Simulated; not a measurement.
# Ru3Rh: a trial structure relaxed, part 2 of 2

Where does this trial cell of Ru3Rh go when cell and atoms are let free?

DFT PBE, scalar-relativistic, plane waves, PAW. Earlier steps stand in the parts before.

### 4 Spin check on a coarse mesh

The input, input.yaml:

```yaml
crystal:
  lattice:
    - [0.0, 3.0567673012, 3.0567673012]
    - [3.0567673012, 0.0, 3.0567673012]
    - [3.0567673012, 3.0567673012, 0.0]
  atoms:
    - { symbol: Ru, position: [0.25, 0.25, 0.25], spin: 1.0 }
    - { symbol: Ru, position: [0.75, 0.75, 0.75], spin: 1.0 }
    - { symbol: Ru, position: [0.0, 0.0, 0.0], spin: 1.0 }
    - { symbol: Rh, position: [0.5, 0.5, 0.5], spin: 1.0 }
basis:
  ecutwfc: 420
kpoints:
  mp_grid: { grid: [6, 6, 6] }
hamiltonian:
  xc: pbe
scf:
  occupations: { method: gaussian, width: 0.1 }
  lower_state_search: "off"
output:
  forces: true
  stress: true
  eigenvalues: true
  populations: true
magnetization:
  spin_polarized: true
```

The run is started by

```console
dft run input.yaml --threads 1 --pin off --max-ram 2560MiB --backend cpu --events-out ev --progress --plain --runs-dir out
```

Log (excerpt; [...] marks lines left out):

```text
[...]
SCF converged after 20 iterations
Magnetization: 1.0076 μB (33.0038 up, 31.9962 down)
Absolute magnetization: 1.0867 μB (∫|ρ↑−ρ↓|, with the PAW one-centre terms)
Spin contamination: 0.0710 ħ² per cell (⟨S²⟩ above its minimum at these occupations)
Per-site moments (μB) at R_I (Å): [(0.16071625216086877, 1.0919857312224295), (0.16071625216086874, 1.0919857312224293), (0.6747351050727339, 1.0919857312224295), (-0.01997176868132346, 1.0919857312224293)]
Free energy (F): -24036.744875 eV
[...]
E sigma→0 (E₀):  -24036.727264 eV
Entropy (-TS):   -0.035223 eV (-8.806 meV/atom)
Fermi energy:    21.957288 eV
[...]
--- Forces (eV/Å), atoms counted from 1 ---
  atom   1  Ru     0.00000000     0.00000000    -0.00000000
  atom   2  Ru    -0.00000000     0.00000000     0.00000000
  atom   3  Ru    -0.00000000     0.00000000    -0.00000000
  atom   4  Rh     0.00000000    -0.00000000    -0.00000000
[...]
--- Stress (GPa, compression-positive) ---
        0.589808      -0.000000      -0.000000
        0.000000       0.589808      -0.000000
        0.000000       0.000000       0.589808
  P = ⅓ Tr σ = 0.5898 GPa (5.898 kbar)
--- Band table (eV; the first three rows and the last of 32) ---
[...]
--- Löwdin populations: 4 sites ---
  site symbol       q [e]    m [muB]
     0     Ru     15.9259     0.1685
     1     Ru     15.9259     0.1685
     2     Ru     15.8698     0.7133
     3     Rh     16.8891    -0.0292
  spilling = 0.005992 (of n_electrons = 65.000000)
```

It took 8.5 s on 1 thread of Intel Xeon Platinum 8259CL at 2.50GHz (Skylake/Cascade Lake), shared host; peak memory 0.41 GiB.

By site:

| atom | moment in the atom's sphere (μB) | Löwdin electrons |
| --- | --- | --- |
| Ru1 | 0.16 | 15.93 |
| Ru2 | 0.16 | 15.93 |
| Ru3 | 0.67 | 15.87 |
| Rh4 | -0.02 | 16.89 |

The Löwdin counts miss 0.39 of the 65 electrons, which the atomic orbitals do not span, so they are no charges.

The same cell is solved with trial moments on Rh and Ru. The largest site moment that stays is 0.67 μB and the cell's total 1.01 μB. The workflow keeps spin only above 0.25 μB on a site, so spin is kept from here on.

### 5 Relaxation on the finer mesh

The end of the coarse run is made exact in the group found at a tolerance of 0.06 Å and reduced to its primitive cell.

The input, input.yaml:

```yaml
crystal:
  lattice:
    - [0.0, 3.0567673012, 3.0567673012]
    - [3.0567673012, 0.0, 3.0567673012]
    - [3.0567673012, 3.0567673012, 0.0]
  atoms:
    - { symbol: Ru, position: [0.25, 0.25, 0.25], spin: 0.18 }
    - { symbol: Ru, position: [0.75, 0.75, 0.75], spin: 0.18 }
    - { symbol: Ru, position: [0.0, 0.0, 0.0], spin: 0.74 }
    - { symbol: Rh, position: [0.5, 0.5, 0.5] }
basis:
  ecutwfc: 420
kpoints:
  mp_grid: { grid: [14, 14, 14] }
hamiltonian:
  xc: pbe
scf:
  occupations: { method: gaussian, width: 0.1 }
output:
  forces: true
  stress: true
  eigenvalues: true
  populations: true
magnetization:
  spin_polarized: true
relax:
  adjacent_minimum: "off"
  f_tol: 0.01
  max_steps: 80
  cell: { stress_tol: 0.05 }
```

The run is started by

```console
dft run input.yaml --threads 1 --pin off --max-ram 2560MiB --backend cpu --events-out ev --progress --plain --runs-dir out
```

Log (excerpt; [...] marks lines left out):

```text
Warning: RAYON_NUM_THREADS=1 ignored (pool sized by the plan → 1); use --threads N
[...]
[... 4 set-up lines as earlier in the session ...]
[...]
Crystal: 4 atoms, lattice volume = 57.124 Å³
Basis set: ecut = 420 eV, 1139 PW (Γ), exchange–correlation on 60×60×60 points (8 copies of the dense FFT grid, shifted against one another)
Bands: 40, of which v1, the nominal top of the filled ones, is band 33 counted from 1 (32 counted from 0)
Symmetry: 48 space group operations
Space group: Fm-3m (ITA 225), of the structure as read, at distance tolerance 3.9e-5 Å
Magnetic group: BNS 225.116 (UNI 1618), of the structure as read, at distance tolerance 3.9e-5 Å
k-points: 104 of 2744
[...]
Starting moments: Σ|m| = 1.1 μB on 3 of 4 sites
[...]
--- Band table (eV; the first three rows and the last of 208) ---
[...]
--- Relaxed structure (3 steps of the walk, 2 accepted, 1 SCFs on fresh bases) ---
  F+E_penalty+E_count = -24036.73168946 eV   max|allowed force component| = 2.255e-17 eV/Å   (the final SCF, on the basis selected at the relaxed cell)
  cell:  # Å, volume = 57.2487 Å³
    - [3.821529024671693e-35, 3.0589926871199262, 3.0589926871199262]
    - [3.0589926871199262, 1.2738430082238982e-35, 3.0589926871199262]
    - [3.0589926871199262, 3.0589926871199262, 3.821529024671693e-35]
  atoms:
    - { symbol: Ru, position: [0.25, 0.25, 0.25] }
    - { symbol: Ru, position: [0.7499999999999999, 0.7499999999999999, 0.7499999999999999] }
    - { symbol: Ru, position: [-1.4113158910801672e-36, 1.9291829392149423e-36, 1.906109654892106e-36] }
    - { symbol: Rh, position: [0.5, 0.5, 0.5] }
--- Löwdin populations: 4 sites ---
  site symbol       q [e]    m [muB]
     0     Ru     15.9288     0.1654
     1     Ru     15.9288     0.1654
     2     Ru     15.8722     0.6839
     3     Rh     16.8888    -0.0528
  spilling = 0.005867 (of n_electrons = 65.000000)
```

It took 1.9 min on 1 thread of Intel Xeon Platinum 8259CL at 2.50GHz (Skylake/Cascade Lake), shared host; peak memory 0.68 GiB.

Step by step:

| step | energy from step 1 (eV/cell) | largest force component (eV/Å) | pressure (GPa) | volume (Å³) |
| --- | --- | --- | --- | --- |
| 1 | 0.0000 | 0.0000 | 0.58 | 57.12 |
| 2 | 0.0002 | 0.0000 | -0.65 | 57.39 |
| 3 | -0.0002 | 0.0000 | 0.00 | 57.25 |
| 4 | -0.0002 | 0.0000 | 0.00 | 57.25 |

Step 1 is the start. Step 4 repeats the geometry before it on a plane-wave basis chosen anew for that cell, so its energy need not be comparable with the rows above. Step 2 was tried and not accepted.

Lengths and angles in the start's conventional setting:

|  | before | after | change |
| --- | --- | --- | --- |
| a (Å) | 6.114 | 6.118 | +0.1 % |
| b (Å) | 6.114 | 6.118 | +0.1 % |
| c (Å) | 6.114 | 6.118 | +0.1 % |
| volume (Å³/atom) | 14.28 | 14.31 | +0.2 % |
| shortest distance (Å) | 2.647 | 2.649 | +0.1 % |
| space group (0.01 Å) | Fm-3m | Fm-3m | same |

The run keeps the 48 symmetry operations of the start, so it could not have lowered the symmetry.

By site:

| atom | moment in the atom's sphere (μB) | Löwdin electrons |
| --- | --- | --- |
| Ru1 | 0.16 | 15.93 |
| Ru2 | 0.16 | 15.93 |
| Ru3 | 0.65 | 15.87 |
| Rh4 | -0.04 | 16.89 |

The Löwdin counts miss 0.38 of the 65 electrons, which the atomic orbitals do not span, so they are no charges.

### 6 What came out

This closing draws on all 2 parts. Changes of volume or cell count from the first structure of part 1.

```
                              quantity                                                                      value
symmetry at the end (tolerance 0.05 Å)                                                space group Fm-3m (No. 225)
                     conventional cell  a = 6.118 Å, b = 6.118 Å, c = 6.118 Å, α = 90.00°, β = 90.00°, γ = 90.00°
                                volume                                                              14.31 Å³/atom
              energy over the elements                                                              +0.56 eV/atom
                       gap on the mesh                                                               none (metal)
                          total moment                                                               0.95 μB/cell
```

What this shows: The symmetry goes from space group R-3m (No. 166) to space group Fm-3m (No. 225), and the volume per atom shrinks by 5.7 % from the first guess. The formation energy is positive, so the separate elements lie lower. No finished test with a distortion of lower symmetry is shown, so the end may be a saddle point. Other magnetic orders were not searched.
